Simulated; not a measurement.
# Hf2HC: a trial structure relaxed, part 3 of 3

Where does Hf2HC go from the start given, LiVS2 type (P-3m1, No. 164)?

DFT PBE, scalar-relativistic, plane waves, PAW.

### Step 4. The relaxation

The input, input.yaml:

```yaml
crystal:
  lattice:
    - [3.2658946792, 0.0, 0.0]
    - [-1.6329473396, 2.8283477583, 0.0]
    - [0.0, 0.0, 5.3348987956]
  atoms:
    - { symbol: Hf, position: [0.3333333333, 0.6666666667, 0.2404846971] }
    - { symbol: Hf, position: [0.6666666667, 0.3333333333, 0.7595153029] }
    - { symbol: H, position: [0.0, 0.0, 0.5] }
    - { symbol: C, position: [0.0, 0.0, 0.0] }
basis:
  ecutwfc: 420
kpoints:
  mp_grid: { grid: [18, 18, 10] }
hamiltonian:
  xc: pbe
scf:
  occupations: { method: gaussian, width: 0.1 }
output:
  forces: true
  stress: true
  eigenvalues: true
relax:
  adjacent_minimum: "off"
  f_tol: 0.01
  max_steps: 80
  cell: { stress_tol: 0.05 }
```

Run with:

```
> dft run input.yaml --threads 1 --pin off --max-ram 2560MiB --backend cpu --events-out ev --progress --plain --runs-dir out
```

Output:

```text
Warning: RAYON_NUM_THREADS=1 ignored (pool sized by the plan → 1); use --threads N
Engine: dft, aarch64-unknown-linux-gnu
Pseudopotentials: kind: paw
Pseudopotential: Hf, paw, valence charge 26, recommended cutoff 420 eV (normal), Hf.paw
Pseudopotential: H, paw, valence charge 1, recommended cutoff 420 eV (normal), H.paw
Pseudopotential: C, paw, valence charge 4, recommended cutoff 420 eV (normal), C.paw
Functional definition: PBE
  parameter kappa = 0.804
  parameter beta = 0.06672455060314922
  exchange = pbe_x(kappa = kappa, mu = beta*pi^2/3)
  correlation = pbe_c(beta = beta)
Crystal: 4 atoms, lattice volume = 49.279 Å³
Basis set: ecut = 420 eV, 989 PW (Γ), exchange–correlation on 48×48×72 points (8 copies of the dense FFT grid, shifted against one another)
Bands: 35, of which v1, the nominal top of the filled ones, is band 29 counted from 1 (28 counted from 0)
Symmetry: 12 space group operations
Space group: P-3m1 (ITA 164), of the structure as read, at distance tolerance 3.7e-5 Å
k-points: 330 of 3240
Non-local potential: Hf, projectors of the file, l = 0: 3, l = 1: 2, l = 2: 2, l = 3: 3
Non-local potential: H, projectors of the file, l = 0: 2, l = 1: 1
Non-local potential: C, projectors of the file, l = 0: 2, l = 1: 2, l = 2: 1
PAW form: soft (Blöchl's): semilocal exchange-correlation on the pseudo side does not see the compensation charge
PAW one-centre angular grid: Hf, 590 points (default); XC on 64 Gauss nodes
PAW one-centre angular grid: H, 110 points (default); XC on 64 Gauss nodes
PAW one-centre angular grid: C, 110 points (default); XC on 64 Gauss nodes
Initial density: superposition of atomic densities (neutral atoms: chi_scale 0, normalization atom), corrected by the library's trained network
Initial wavefunctions: pseudopotential atomic-orbital guess
Functional: x = pbe(κ = 0.804, μ = 0.2195149727645171), c = pbe(β = 0.06672455060314922)
SCF iter   1: F=—  HF=-31712.149926 eV  |F-HF|=—  |Δ(HF+E_count)|=         —  Δρ=6.54e-3  dr2=6.29e-2  ethr=1.77e-3  ⟨swp⟩=4.7  Hψ=36799  notcnv=0
preconditioner: auto → Kerker (q_TF=auto, 2.795 Å⁻¹)  [metal: Δε(μ)=0.009 eV  Ē_g=17.779 eV  σ=0.100 eV  W_gap=0.05  n_scr=22 (ndim 8)  ℏωp=38.5 eV  f_vac=0.000  D(μ)=2.00/eV (n_scr^D=22)]
SCF iter   2: F=—  HF=-31712.142927 eV  |F-HF|=—  |Δ(HF+E_count)|=   7.00e-3  Δρ=4.50e-3  dr2=3.43e-2  ethr=1.10e-4  ⟨swp⟩=1.2  Hψ=14285  notcnv=0
SCF iter   3: F=—  HF=-31712.135104 eV  |F-HF|=—  |Δ(HF+E_count)|=   7.82e-3  Δρ=9.65e-4  dr2=1.63e-3  ethr=6.01e-5  ⟨swp⟩=2.0  Hψ=14228  notcnv=0
SCF iter   4: F=—  HF=-31712.134580 eV  |F-HF|=—  |Δ(HF+E_count)|=   5.24e-4  Δρ=6.53e-4  dr2=2.11e-4  ethr=2.85e-6  ⟨swp⟩=2.0  Hψ=17778  notcnv=0
SCF iter   5: F=—  HF=-31712.134530 eV  |F-HF|=—  |Δ(HF+E_count)|=   4.91e-5  Δρ=1.70e-4  dr2=1.94e-5  ethr=3.71e-7  ⟨swp⟩=2.0  Hψ=19023  notcnv=0
SCF iter   6: F=—  HF=-31712.134531 eV  |F-HF|=—  |Δ(HF+E_count)|=   2.65e-7  Δρ=8.52e-5  dr2=3.18e-6  ethr=3.40e-8  ⟨swp⟩=2.1  Hψ=18128  notcnv=0  defer=2
SCF iter   7: F=—  HF=-31712.134531 eV  |F-HF|=—  |Δ(HF+E_count)|=   2.22e-8  Δρ=2.26e-5  dr2=3.03e-7  ethr=5.57e-9  ⟨swp⟩=2.1  Hψ=20297  notcnv=0  defer=2
SCF iter   8: F=-31712.134531 eV  HF=-31712.134531 eV  |F-HF|=7.16e-9  |Δ(HF+E_count)|=   6.93e-8  Δρ=4.84e-6  dr2=1.11e-8  ethr=1.75e-10  ⟨swp⟩=10.0  Hψ=57783  notcnv=0
SCF 1 converged in 8 iterations: F = -31712.134531 eV  dr2 = 1.11e-8
relax step   1: F+E_penalty+E_count = -31712.13453058 eV  Δ(F+E_penalty+E_count) = +0.000e0 eV  max|allowed force component| = 7.021e-2 eV/Å  Δτ_max = 0.0000 Å  P = +0.336 GPa  Ω = 49.279 Å³  (8 SCF iters, dr2 threshold 1.00e-7 eV, accepted)
Crystal: 4 atoms, lattice volume = 49.804 Å³
Basis set: ecut = 420 eV, 977 PW (Γ), exchange–correlation on 48×48×72 points (8 copies of the dense FFT grid, shifted against one another)
Initial density: handed on by an earlier stage of this run
Initial wavefunctions: those handed on with the density
iter 1 solved again at ethr=1.17e-5 eV; its pass at ethr=3.10e-3 eV (dr2=6.68e-3 eV) is discarded
SCF iter   1: F=—  HF=-31712.126389 eV  |F-HF|=—  |Δ(HF+E_count)|=         —  Δρ=3.03e-3  dr2=6.79e-3  ethr=1.17e-5  ⟨swp⟩=1.8  Hψ=60460  notcnv=0
preconditioner: auto → Kerker (q_TF=auto, 2.790 Å⁻¹)  [metal: Δε(μ)=0.004 eV  Ē_g=17.779 eV  σ=0.100 eV  W_gap=0.02  n_scr=22 (ndim 8)  ℏωp=38.3 eV  f_vac=0.000  D(μ)=2.02/eV (n_scr^D=22)]
SCF iter   2: F=—  HF=-31712.125535 eV  |F-HF|=—  |Δ(HF+E_count)|=   8.53e-4  Δρ=1.73e-3  dr2=2.87e-3  ethr=1.17e-5  ⟨swp⟩=1.1  Hψ=11614  notcnv=0
SCF iter   3: F=—  HF=-31712.125083 eV  |F-HF|=—  |Δ(HF+E_count)|=   4.52e-4  Δρ=4.92e-4  dr2=2.84e-4  ethr=5.03e-6  ⟨swp⟩=2.0  Hψ=18555  notcnv=0
SCF iter   4: F=—  HF=-31712.124821 eV  |F-HF|=—  |Δ(HF+E_count)|=   2.62e-4  Δρ=3.31e-4  dr2=7.03e-5  ethr=4.98e-7  ⟨swp⟩=2.0  Hψ=20946  notcnv=0
SCF iter   5: F=—  HF=-31712.124796 eV  |F-HF|=—  |Δ(HF+E_count)|=   2.53e-5  Δρ=1.16e-4  dr2=4.82e-6  ethr=1.23e-7  ⟨swp⟩=2.0  Hψ=13640  notcnv=0
SCF iter   6: F=—  HF=-31712.124796 eV  |F-HF|=—  |Δ(HF+E_count)|=   4.21e-7  Δρ=2.27e-5  dr2=1.87e-7  ethr=7.02e-10  ⟨swp⟩=4.2  Hψ=58880  notcnv=0
SCF iter   7: F=-31712.124796 eV  HF=-31712.124796 eV  |F-HF|=2.35e-8  |Δ(HF+E_count)|=   2.35e-8  Δρ=6.25e-6  dr2=1.80e-8  ethr=3.27e-10  ⟨swp⟩=5.0  Hψ=48381  notcnv=0
SCF 2 converged in 7 iterations: F = -31712.124796 eV  dr2 = 1.80e-8
relax step   2: F+E_penalty+E_count = -31712.12479558 eV  Δ(F+E_penalty+E_count) = +9.735e-3 eV  max|allowed force component| = 1.579e-1 eV/Å  Δτ_max = 0.0145 Å  P = -0.891 GPa  Ω = 49.804 Å³  energy of the carried Pulay correction = -5.962e-4 eV  (7 SCF iters, dr2 threshold 4.00e-7 eV, rejected (line search))
Crystal: 4 atoms, lattice volume = 49.408 Å³
iter 1 solved again at ethr=6.27e-6 eV; its pass at ethr=3.10e-3 eV (dr2=3.57e-3 eV) is discarded
SCF iter   1: F=—  HF=-31712.137121 eV  |F-HF|=—  |Δ(HF+E_count)|=         —  Δρ=2.20e-3  dr2=3.61e-3  ethr=6.27e-6  ⟨swp⟩=1.5  Hψ=57173  notcnv=0
preconditioner: auto → Kerker (q_TF=auto, 2.794 Å⁻¹)  [metal: Δε(μ)=0.005 eV  Ē_g=17.762 eV  σ=0.100 eV  W_gap=0.03  n_scr=22 (ndim 8)  ℏωp=38.5 eV  f_vac=0.000  D(μ)=2.16/eV (n_scr^D=22)]
SCF iter   2: F=—  HF=-31712.136676 eV  |F-HF|=—  |Δ(HF+E_count)|=   4.46e-4  Δρ=1.25e-3  dr2=1.49e-3  ethr=6.27e-6  ⟨swp⟩=1.1  Hψ=11584  notcnv=0
SCF iter   3: F=—  HF=-31712.136408 eV  |F-HF|=—  |Δ(HF+E_count)|=   2.68e-4  Δρ=3.32e-4  dr2=1.51e-4  ethr=2.62e-6  ⟨swp⟩=2.0  Hψ=18214  notcnv=0
SCF iter   4: F=—  HF=-31712.136306 eV  |F-HF|=—  |Δ(HF+E_count)|=   1.01e-4  Δρ=2.28e-4  dr2=3.77e-5  ethr=2.65e-7  ⟨swp⟩=2.0  Hψ=20935  notcnv=0
SCF iter   5: F=—  HF=-31712.136305 eV  |F-HF|=—  |Δ(HF+E_count)|=   1.77e-6  Δρ=1.00e-4  dr2=2.65e-6  ethr=6.62e-8  ⟨swp⟩=2.0  Hψ=13494  notcnv=0
SCF iter   6: F=—  HF=-31712.136304 eV  |F-HF|=—  |Δ(HF+E_count)|=   6.59e-7  Δρ=1.58e-5  dr2=1.09e-7  ethr=4.66e-9  ⟨swp⟩=2.0  Hψ=20821  notcnv=0
SCF iter   7: F=—  HF=-31712.136304 eV  |F-HF|=—  |Δ(HF+E_count)|=   1.50e-8  Δρ=4.90e-6  dr2=8.41e-9  ethr=1.92e-10  ⟨swp⟩=2.0  Hψ=20967  notcnv=0
SCF iter   8: F=—  HF=-31712.136304 eV  |F-HF|=—  |Δ(HF+E_count)|=   1.84e-9  Δρ=1.17e-6  dr2=5.10e-10  ethr=1.47e-11  ⟨swp⟩=2.0  Hψ=19083  notcnv=0
SCF iter   9: F=—  HF=-31712.136304 eV  |F-HF|=—  |Δ(HF+E_count)|=  9.46e-11  Δρ=3.78e-7  dr2=7.99e-11  ethr=1.00e-12  ⟨swp⟩=2.0  Hψ=20180  notcnv=0
SCF iter  10: F=-31712.136304 eV  HF=-31712.136304 eV  |F-HF|=7.28e-12  |Δ(HF+E_count)|=  7.28e-11  Δρ=9.18e-8  dr2=3.56e-12  ethr=1.00e-12  ⟨swp⟩=5.1  Hψ=47175  notcnv=0
SCF 3 converged in 10 iterations: F = -31712.136304 eV  dr2 = 3.56e-12
relax step   3: F+E_penalty+E_count = -31712.13630392 eV  Δ(F+E_penalty+E_count) = -1.773e-3 eV  max|allowed force component| = 5.998e-3 eV/Å  Δτ_max = 0.0037 Å  P = +0.034 GPa  Ω = 49.408 Å³  energy of the carried Pulay correction = -1.474e-4 eV  (10 SCF iters, accepted)
Crystal: 4 atoms, lattice volume = 49.460 Å³
iter 1 solved again at ethr=3.10e-8 eV; its pass at ethr=3.10e-3 eV (dr2=1.77e-5 eV) is discarded
SCF iter   1: F=—  HF=-31712.136226 eV  |F-HF|=—  |Δ(HF+E_count)|=         —  Δρ=2.21e-4  dr2=1.96e-5  ethr=3.10e-8  ⟨swp⟩=2.2  Hψ=53706  notcnv=0
preconditioner: auto → Kerker (q_TF=auto, 2.794 Å⁻¹)  [metal: Δε(μ)=0.001 eV  Ē_g=17.775 eV  σ=0.100 eV  W_gap=0.01  n_scr=22 (ndim 8)  ℏωp=38.4 eV  f_vac=0.000  D(μ)=2.18/eV (n_scr^D=22)]
SCF iter   2: F=—  HF=-31712.136228 eV  |F-HF|=—  |Δ(HF+E_count)|=   2.01e-6  Δρ=1.18e-4  dr2=8.57e-6  ethr=3.10e-8  ⟨swp⟩=1.0  Hψ=11731  notcnv=0
SCF iter   3: F=—  HF=-31712.136226 eV  |F-HF|=—  |Δ(HF+E_count)|=   1.34e-6  Δρ=3.32e-5  dr2=1.28e-6  ethr=1.50e-8  ⟨swp⟩=2.0  Hψ=18267  notcnv=0
SCF iter   4: F=—  HF=-31712.136225 eV  |F-HF|=—  |Δ(HF+E_count)|=   9.53e-7  Δρ=2.02e-5  dr2=3.80e-7  ethr=2.24e-9  ⟨swp⟩=2.0  Hψ=20965  notcnv=0
SCF iter   5: F=-31712.136225 eV  HF=-31712.136225 eV  |F-HF|=1.76e-8  |Δ(HF+E_count)|=   9.17e-8  Δρ=6.12e-6  dr2=1.45e-8  ethr=1.77e-10  ⟨swp⟩=3.3  Hψ=51159  notcnv=0
SCF 4 converged in 5 iterations: F = -31712.136225 eV  dr2 = 1.45e-8
relax step   4: F+E_penalty+E_count = -31712.13622513 eV  Δ(F+E_penalty+E_count) = +7.879e-5 eV  max|allowed force component| = 1.813e-2 eV/Å  Δτ_max = 0.0011 Å  P = -0.109 GPa  Ω = 49.460 Å³  energy of the carried Pulay correction = -2.064e-4 eV  (5 SCF iters, dr2 threshold 1.01e-7 eV, rejected (line search))
Crystal: 4 atoms, lattice volume = 49.424 Å³
iter 1 solved again at ethr=1.08e-7 eV; its pass at ethr=3.10e-3 eV (dr2=6.15e-5 eV) is discarded
SCF iter   1: F=—  HF=-31712.136320 eV  |F-HF|=—  |Δ(HF+E_count)|=         —  Δρ=2.91e-4  dr2=6.07e-5  ethr=1.08e-7  ⟨swp⟩=2.0  Hψ=50966  notcnv=0
preconditioner: auto → Kerker (q_TF=auto, 2.794 Å⁻¹)  [metal: Δε(μ)=0.006 eV  Ē_g=17.773 eV  σ=0.100 eV  W_gap=0.03  n_scr=22 (ndim 8)  ℏωp=38.5 eV  f_vac=0.000  D(μ)=2.18/eV (n_scr^D=22)]
SCF iter   2: F=—  HF=-31712.136320 eV  |F-HF|=—  |Δ(HF+E_count)|=   1.25e-7  Δρ=1.53e-4  dr2=2.35e-5  ethr=1.07e-7  ⟨swp⟩=1.4  Hψ=11707  notcnv=0
SCF iter   3: F=—  HF=-31712.136311 eV  |F-HF|=—  |Δ(HF+E_count)|=   9.38e-6  Δρ=3.38e-5  dr2=2.76e-6  ethr=4.13e-8  ⟨swp⟩=2.1  Hψ=13206  notcnv=0
SCF iter   4: F=—  HF=-31712.136310 eV  |F-HF|=—  |Δ(HF+E_count)|=   5.98e-7  Δρ=2.43e-5  dr2=5.00e-7  ethr=4.84e-9  ⟨swp⟩=2.0  Hψ=20221  notcnv=0
SCF iter   5: F=—  HF=-31712.136310 eV  |F-HF|=—  |Δ(HF+E_count)|=   2.80e-7  Δρ=1.38e-5  dr2=5.71e-8  ethr=8.78e-10  ⟨swp⟩=2.0  Hψ=18700  notcnv=0
SCF iter   6: F=—  HF=-31712.136310 eV  |F-HF|=—  |Δ(HF+E_count)|=   3.77e-9  Δρ=2.72e-6  dr2=3.40e-9  ethr=1.00e-10  ⟨swp⟩=2.0  Hψ=20956  notcnv=0
SCF iter   7: F=—  HF=-31712.136310 eV  |F-HF|=—  |Δ(HF+E_count)|=  4.37e-11  Δρ=7.18e-7  dr2=2.70e-10  ethr=5.97e-12  ⟨swp⟩=2.0  Hψ=18472  notcnv=0
SCF iter   8: F=-31712.136310 eV  HF=-31712.136310 eV  |F-HF|=2.91e-11  |Δ(HF+E_count)|=  1.02e-10  Δρ=1.72e-7  dr2=1.62e-11  ethr=1.00e-12  ⟨swp⟩=5.4  Hψ=50875  notcnv=0
SCF 5 converged in 8 iterations: F = -31712.136310 eV  dr2 = 1.62e-11
relax step   5: F+E_penalty+E_count = -31712.13630982 eV  Δ(F+E_penalty+E_count) = -5.904e-6 eV  max|allowed force component| = 6.370e-3 eV/Å  Δτ_max = 0.0004 Å  P = -0.048 GPa  Ω = 49.424 Å³  energy of the carried Pulay correction = -1.651e-4 eV  (8 SCF iters, accepted)
Crystal: 4 atoms, lattice volume = 49.415 Å³
iter 1 solved again at ethr=9.58e-9 eV; its pass at ethr=3.10e-3 eV (dr2=5.46e-6 eV) is discarded
SCF iter   1: F=—  HF=-31712.136319 eV  |F-HF|=—  |Δ(HF+E_count)|=         —  Δρ=7.21e-5  dr2=5.28e-6  ethr=9.58e-9  ⟨swp⟩=1.3  Hψ=43746  notcnv=0
preconditioner: auto → Kerker (q_TF=auto, 2.794 Å⁻¹)  [metal: Δε(μ)=0.005 eV  Ē_g=17.775 eV  σ=0.100 eV  W_gap=0.03  n_scr=22 (ndim 8)  ℏωp=38.5 eV  f_vac=0.000  D(μ)=2.18/eV (n_scr^D=22)]
SCF iter   2: F=—  HF=-31712.136323 eV  |F-HF|=—  |Δ(HF+E_count)|=   4.72e-6  Δρ=3.11e-5  dr2=1.44e-6  ethr=9.27e-9  ⟨swp⟩=2.0  Hψ=12941  notcnv=0
SCF iter   3: F=—  HF=-31712.136323 eV  |F-HF|=—  |Δ(HF+E_count)|=   2.69e-7  Δρ=1.00e-5  dr2=2.17e-7  ethr=2.53e-9  ⟨swp⟩=2.0  Hψ=13022  notcnv=0
SCF iter   4: F=—  HF=-31712.136323 eV  |F-HF|=—  |Δ(HF+E_count)|=   4.85e-8  Δρ=3.27e-6  dr2=6.78e-9  ethr=1.36e-11  ⟨swp⟩=4.1  Hψ=55280  notcnv=0
SCF iter   5: F=-31712.136323 eV  HF=-31712.136323 eV  |F-HF|=9.71e-10  |Δ(HF+E_count)|=   1.01e-8  Δρ=2.13e-6  dr2=2.01e-9  ethr=1.19e-11  ⟨swp⟩=5.1  Hψ=45868  notcnv=0
SCF 6 converged in 5 iterations: F = -31712.136323 eV  dr2 = 2.01e-9
relax step   6: F+E_penalty+E_count = -31712.13632307 eV  Δ(F+E_penalty+E_count) = -1.325e-5 eV  max|allowed force component| = 3.061e-6 eV/Å  Δτ_max = 0.0003 Å  P = -0.002 GPa  Ω = 49.415 Å³  energy of the carried Pulay correction = -1.551e-4 eV  (5 SCF iters, dr2 threshold 7.74e-9 eV, accepted)
Initial wavefunctions: pseudopotential atomic-orbital guess (no wavefunctions were taken with the density)
iter 1 solved again at ethr=1.94e-8 eV; its pass at ethr=3.10e-3 eV (dr2=1.10e-5 eV) is discarded
SCF iter   1: F=—  HF=-31712.136505 eV  |F-HF|=—  |Δ(HF+E_count)|=         —  Δρ=1.80e-5  dr2=2.24e-8  ethr=1.94e-8  ⟨swp⟩=3.9  Hψ=75333  notcnv=0
SCF iter   2: F=—  HF=-31712.136510 eV  |F-HF|=—  |Δ(HF+E_count)|=   4.87e-6  Δρ=9.83e-6  dr2=6.74e-9  ethr=3.93e-11  ⟨swp⟩=2.8  Hψ=23568  notcnv=0
SCF iter   3: F=—  HF=-31712.136510 eV  |F-HF|=—  |Δ(HF+E_count)|=   2.02e-8  Δρ=5.32e-6  dr2=1.90e-9  ethr=1.18e-11  ⟨swp⟩=2.0  Hψ=18566  notcnv=0
SCF iter   4: F=—  HF=-31712.136510 eV  |F-HF|=—  |Δ(HF+E_count)|=   8.59e-9  Δρ=3.58e-7  dr2=8.35e-11  ethr=3.34e-12  ⟨swp⟩=2.0  Hψ=18404  notcnv=0
SCF iter   5: F=-31712.136510 eV  HF=-31712.136510 eV  |F-HF|=1.09e-11  |Δ(HF+E_count)|=  1.09e-11  Δρ=1.41e-7  dr2=2.46e-11  ethr=1.00e-12  ⟨swp⟩=6.0  Hψ=48115  notcnv=0
SCF 7 converged in 5 iterations: F = -31712.136510 eV  dr2 = 2.46e-11
relax step   7: F+E_penalty+E_count = -31712.13650988 eV  Δ(F+E_penalty+E_count) = -1.868e-4 eV  max|allowed force component| = 6.001e-5 eV/Å  Δτ_max = 0.0000 Å  P = +0.001 GPa  Ω = 49.415 Å³  stress off target by 1.26e-2 GPa  SCF on the basis re-selected at this cell (its energy is not comparable with the rows above)  (5 SCF iters)
basis re-selected at this cell: Δ(F+E_penalty+E_count) = -1.868e-4 eV, ΔP = +0.003 GPa vs the last step (what re-selecting the basis moved, of the pressure what is left beyond the Pulay correction that the steps carried, after the strain that the cell walked since its last selection, with what the two solves' SCF thresholds leave and, on support functions, any second-order correction that the steps lacked; it is no measure of the basis error at this ecutwfc). This SCF's stress stands 1.26e-2 GPa from its target on what of the cell is left free (relax.cell.stress_tol is 5.00e-2 GPa) and its largest allowed force component is 6.00e-5 eV/Å (relax.f_tol is 1.00e-2 eV/Å): within both
SCF converged after 5 iterations
Free energy (F): -31712.136510 eV
Harris-Foulkes:  -31712.136510 eV  (|F-HF|=1.09e-11)
Internal energy: -31712.125608 eV  (E = F + TS)
E sigma→0 (E₀):  -31712.131059 eV
Entropy (-TS):   -0.010902 eV (-2.725 meV/atom)
Fermi energy:    19.450545 eV
--- Per-component energies (eV) ---
  E_band       = 130.775072
  E_kinetic    = 949.201613
  E_local      = -10280.137276  (includes V_loc(G=0)·N_el)
  E_nonlocal   = -2460.195114
  E_hartree    = 4843.981378
  E_xc         = -658.297232
  E_vxc        = -605.353196  (∫ρ·V_xc dr)
  E_paw        = -13954.455148  (= ΣΔE_a)
  E_vpaw       = 2839.297388  (= ΣTr[D̂ρ^β])
  E_aug_tail   = -0.001107  (compensation charges beyond the density's cutoff)
  E_ewald      = -10152.222722
  E_smearing   = -0.010902  (= −TS)
  E_closure    = 0.000000  (closes the sum)
  Σ components = -31712.136510   (vs F -31712.136510, Δ=0.00e0)
--- Forces (eV/Å), atoms counted from 1 ---
  atom   1  Hf    -0.00000000    -0.00000000    -0.00006001
  atom   2  Hf     0.00000000     0.00000000     0.00006001
  atom   3  H      0.00000000    -0.00000000     0.00000000
  atom   4  C      0.00000000     0.00000000     0.00000000
  max |Σ_I F_I| component: 3.70e-17 eV/Å
--- Stress (GPa, compression-positive) ---
        0.007996      -0.000000       0.000000
       -0.000000       0.007996      -0.000000
       -0.000000      -0.000000      -0.012568
  P = ⅓ Tr σ = 0.0011 GPa (0.011 kbar)
--- Band table (eV; the first three rows and the last of 330) ---
  k-point 0: bands = ["-41.9577", "-41.9108", "-11.0851", "-10.4525", "-10.4525", "-10.3831", "-10.3700", "-10.3700", "7.5654", "8.0754", "8.0916", "8.0916", "8.0957", "8.1027", "8.1110", "8.1110", "8.1315", "8.1315", "8.1457", "8.1457", "8.1745", "8.1773", "8.3172", "13.7070", "13.9904", "17.1527", "17.1527", "20.7383", "21.3026", "21.3026", "22.0774", "22.0774", "22.9123", "22.9123", "23.2848"]
  k-point 1: bands = ["-41.9567", "-41.9118", "-11.0703", "-10.4507", "-10.4507", "-10.4000", "-10.3718", "-10.3718", "7.5953", "8.0760", "8.0904", "8.0904", "8.0935", "8.1050", "8.1109", "8.1109", "8.1313", "8.1313", "8.1475", "8.1475", "8.1746", "8.1772", "8.3319", "13.1490", "14.5730", "17.1386", "17.1386", "20.6322", "21.1881", "21.1881", "22.1716", "22.1716", "23.0743", "23.0743", "23.3051"]
  k-point 2: bands = ["-41.9539", "-41.9146", "-11.0275", "-10.4482", "-10.4454", "-10.4454", "-10.3772", "-10.3772", "7.6710", "8.0766", "8.0881", "8.0881", "8.0919", "8.1082", "8.1086", "8.1086", "8.1333", "8.1333", "8.1505", "8.1505", "8.1747", "8.1771", "8.3804", "12.5213", "15.2789", "17.1025", "17.1025", "20.3147", "20.9515", "20.9515", "22.4443", "22.4443", "23.3829", "23.4334", "23.4334"]
  k-point 329: bands = ["-41.9034", "-41.9034", "-10.8946", "-10.8946", "-10.8299", "-10.7340", "-10.4815", "-10.4815", "8.0097", "8.1072", "8.1074", "8.1075", "8.1075", "8.1176", "8.1176", "8.1241", "8.1241", "8.1265", "8.1309", "8.1309", "8.1586", "8.1586", "9.7994", "13.9420", "15.3128", "15.3128", "17.4418", "19.1269", "19.1269", "21.2453", "22.5473", "22.5473", "25.2275", "25.2275", "27.0107"]
--- Relaxed structure (6 steps of the walk, 4 accepted, 1 SCFs on fresh bases) ---
  F+E_penalty+E_count = -31712.13650988 eV   max|allowed force component| = 6.001e-5 eV/Å   (the final SCF, on the basis selected at the relaxed cell)
  cell:  # Å, volume = 49.4150 Å³
    - [3.277082998579708, 7.319998409226846e-33, -2.7170771008527946e-19]
    - [-1.638541499289854, 2.838037127080111, 1.3585385504264012e-19]
    - [-4.438395226011992e-19, -4.6562440599989405e-34, 5.313160316990848]
  atoms:
    - { symbol: Hf, position: [0.3333333333333333, 0.6666666666666667, 0.23981863001391418] }
    - { symbol: Hf, position: [0.6666666666666667, 0.3333333333333333, 0.7601813699860857] }
    - { symbol: H, position: [-8.425943506694157e-35, -2.2697938973323528e-35, 0.49999999999999994] }
    - { symbol: C, position: [-6.625033320376979e-35, -2.2697938973323542e-35, -2.032282549351655e-20] }
```

It took 4 min on 1 thread of Arm Neoverse V1, shared host; peak memory 0.65 GiB.

The steps of the relaxation:

```
step  E - E(step 1) (eV/cell)  largest force component (eV/Å)  pressure (GPa)  volume (Å³)
   1                   0.0000                          0.0702            0.34        49.28
   2                   0.0097                          0.1579           -0.89        49.80
   3                  -0.0018                          0.0060            0.03        49.41
   4                  -0.0017                          0.0181           -0.11        49.46
   5                  -0.0018                          0.0064           -0.05        49.42
   6                  -0.0018                          0.0000            0.00        49.41
   7                  -0.0020                          0.0001            0.00        49.41
```

Step 1 is the start. Step 7 repeats the geometry before it on a plane-wave basis chosen anew for that cell, so its energy need not be comparable with the rows above. Steps 2, 4 were tried and not accepted.

|  | before | after | change |
| --- | --- | --- | --- |
| a (Å) | 3.266 | 3.277 | +0.3 % |
| b (Å) | 3.266 | 3.277 | +0.3 % |
| c (Å) | 5.335 | 5.313 | -0.4 % |
| volume (Å³/atom) | 12.32 | 12.35 | +0.3 % |
| shortest distance (Å) | 2.281 | 2.281 | 0.0 % |
| space group (0.01 Å) | P-3m1 | P-3m1 | same |

The run keeps the 12 symmetry operations of the start, so it could not have lowered the symmetry.

### Step 5. Results

What follows sums up all 3 parts. Changes of volume or cell count from the first structure of part 1.

Formation energies count from the elements, computed with the same settings in runs not shown here.

```
                          quantity                                                                       value
                              cell  a = 3.277 Å, b = 3.277 Å, c = 5.313 Å, α = 90.00°, β = 90.00°, γ = 120.00°
                       space group                                                             P-3m1 (No. 164)
                            volume                                                               12.35 Å³/atom
                   gap on the mesh                                                                none (metal)
formation energy from the elements                                                              -0.648 eV/atom
```

What this shows: The space group stayed P-3m1, and from the first guess the volume went from 11.31 to 12.35 Å³/atom. With -0.65 eV/atom it lies under the elements, which doesn't yet make it stable against other compounds of them. Spin-orbit coupling is left out for Hf.
